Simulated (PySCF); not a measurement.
# C3H4BO+ (SMILES BOc1c[cH+]1): NEVPT2(8,8)/def2-SVP

What is the vertical ionisation energy of C3H4BO+ at NEVPT2(8,8)/def2-SVP? 

The calculation is run with PySCF 2.14.0.

2 further runs of the same task are left out: 2 set aside as unsound or not needed.

## Step 1: The molecule

C3H4BO+: 9 atoms, total charge +1, spin state singlet. SMILES: `BOc1c[cH+]1`. Geometry: relaxed at GFN2-xTB. This is one conformer, not always the lowest.

Bond lengths: B1–O2 1.400 Å, O2–C3 1.254 Å, C3–C4 1.402 Å, C3–C5 1.395 Å, C4–C5 1.369 Å, B1–H6 1.163 Å, B1–H7 1.169 Å, C4–H8 1.071 Å, C5–H9 1.071 Å. Some angles: B1–O2–C3 126.2°, O2–C3–C4 152.5°, O2–C3–C5 148.9°, C4–C3–C5 58.6°, C3–C4–C5 60.5°, C3–C5–C4 60.9°, O2–B1–H6 114.2°, O2–B1–H7 120.2°, C3–C4–H8 151.8°, C5–C4–H8 147.8°.

## Step 2: A single-point energy at NEVPT2(8,8)/def2-SVP

job.py

```python
# BOc1c[cH+]1
import numpy
from pyscf import gto, scf, mp, mcscf, mrpt

mol = gto.M(
    atom='''
B       -0.242950       0.881770       1.737170
O       -0.107640       1.044060       0.353130
C        0.042650       0.127440      -0.489370
C        0.179230      -1.220260      -0.849210
C        0.203160      -0.256700      -1.820990
H       -0.366030       1.878000       2.324820
H       -0.227610      -0.187800       2.207470
H        0.232570      -2.261910      -0.603970
H        0.286620      -0.004600      -2.859040
''',
    spin=0,
    basis='def2-svp',
    max_memory=1860,
    charge=1,
    verbose=3,
)

calc0 = mol.RHF()
calc0.conv_tol = 1e-10
calc0.kernel()
if not calc0.converged:
    calc0 = calc0.newton().run(calc0.mo_coeff, calc0.mo_occ)

pt = mp.MP2(scf.addons.convert_to_uhf(calc0)).run()
noons, natorbs = mcscf.addons.make_natural_orbitals(pt)
print('natural occupations', numpy.round(noons[:40], 4))
cas = mcscf.CASSCF(calc0, 8, 8)
cas.fix_spin_(ss=0.0)
cas.natorb = True
cas.kernel(natorbs)
e_pt2 = mrpt.NEVPT(cas).kernel()
e_tot = cas.e_tot + e_pt2
print(f'total energy: {e_tot:.8f} hartree')
```

Command:

```bash
$ OMP_NUM_THREADS=1 python job.py
```

Log:

```text
converged SCF energy = -215.003314484991
E(UMP2) = -215.626811457715  E_corr = -0.623496972724727
E(SCS-UMP2) = -215.617180938326  E_corr = -0.613866453335385
natural occupations [1.9999 1.9998 1.9998 1.9998 1.9998 1.9868 1.983  1.9786 1.9773 1.9754
 1.9705 1.9681 1.9638 1.9602 1.9548 1.9539 1.9292 0.0423 0.0362 0.0349
 0.0286 0.0219 0.0192 0.0187 0.0166 0.0142 0.0134 0.0127 0.0094 0.0091
 0.0083 0.0082 0.0077 0.0072 0.0069 0.0059 0.0054 0.0049 0.0048 0.0045]
CASSCF energy = -215.093030278169
CASCI E = -215.093030278169  E(CI) = -17.9371816053653  S^2 = 0.0000000
Sr    (-1)',   E = -0.02495568567977
Si    (+1)',   E = -0.00502138611641
Sijrs (0)  ,   E = -0.22420524176486
Sijr  (+1) ,   E = -0.02041381348159
Srsi  (-1) ,   E = -0.12352831093481
Srs   (-2) ,   E = -0.04351162618426
Sij   (+2) ,   E = -0.00285053919576
Sir   (0)' ,   E = -0.07593274466653
Nevpt2 Energy = -0.520419348023973
total energy: -215.61344963 hartree
```

It took 49 s on 1 thread of Arm Neoverse V1, shared host; peak memory 0.29 GiB.

## Step 3: Doublet [C3H4BO]2+

job.py

```python
import numpy
from pyscf import gto, scf, mp, mcscf, mrpt

system = gto.M(
    atom='''
B     -0.242950     0.881770     1.737170
O     -0.107640     1.044060     0.353130
C      0.042650     0.127440    -0.489370
C      0.179230    -1.220260    -0.849210
C      0.203160    -0.256700    -1.820990
H     -0.366030     1.878000     2.324820
H     -0.227610    -0.187800     2.207470
H      0.232570    -2.261910    -0.603970
H      0.286620    -0.004600    -2.859040
''',
    basis='def2-svp',
    verbose=4,
    charge=2,
    max_memory=1860,
    spin=1,
)

mf = scf.ROHF(system)
mf.conv_tol = 1e-10
mf.kernel()
if not mf.converged:
    mf = mf.newton().run(mf.mo_coeff, mf.mo_occ)

pt = mp.MP2(scf.addons.convert_to_uhf(mf)).run()
noons, natorbs = mcscf.addons.make_natural_orbitals(pt)
print('natural occupations', numpy.round(noons[:40], 4))
cas = mcscf.CASSCF(mf, 8, 7)
cas.fix_spin_(ss=0.75)
cas.natorb = True
cas.kernel(natorbs)
e_pt2 = mrpt.NEVPT(cas).kernel()
energy = cas.e_tot + e_pt2
print('E(%s) = %.9f' % ('NEVPT2', energy))
```

Command:

```bash
$ OMP_NUM_THREADS=1 python job.py
```

Log:

```text
PySCF version 2.14.0

[... 95 lines left out ...]
converged SCF energy = -214.360195489237
[... 34 lines left out ...]
sorting_mo_energy = False
[... 38 lines left out ...]
1-step CASSCF converged in  12 macro (179 JK  41 micro) steps
[... 3 lines left out ...]
Natural orbital (expansion on meta-Lowdin AOs) in CAS space
[... 25 lines left out ...]
CASSCF energy = -214.451616301937
[... 7 lines left out ...]
Natural orbital (expansion on meta-Lowdin AOs) in CAS space
[... 33 lines left out ...]
Nevpt2 Energy = -0.506440614171708
E(NEVPT2) = -214.958056916
```

Run time: 33 s. Hardware: 1 thread of Arm Neoverse V1, shared host; peak memory 0.29 GiB.

## Step 4: Summary of results

At NEVPT2(8,8)/def2-SVP:

```
                                              quantity          value
                         singlet C3H4BO+: total energy  -215.61345 Eh
  singlet C3H4BO+: HOMO energy (Hartree–Fock orbitals)      -18.31 eV
  singlet C3H4BO+: LUMO energy (Hartree–Fock orbitals)       -3.05 eV
singlet C3H4BO+: HOMO–LUMO gap (Hartree–Fock orbitals)       15.26 eV
                      doublet [C3H4BO]2+: total energy  -214.95806 Eh
  vertical ionisation energy (to the doublet dication)      17.834 eV
```

What this shows: Removing an electron at fixed nuclei costs 17.83 eV (1721 kJ/mol). Mulliken charges (singlet C3H4BO+) of the mean-field density run from -0.30 on O2 to +0.43 on C3.
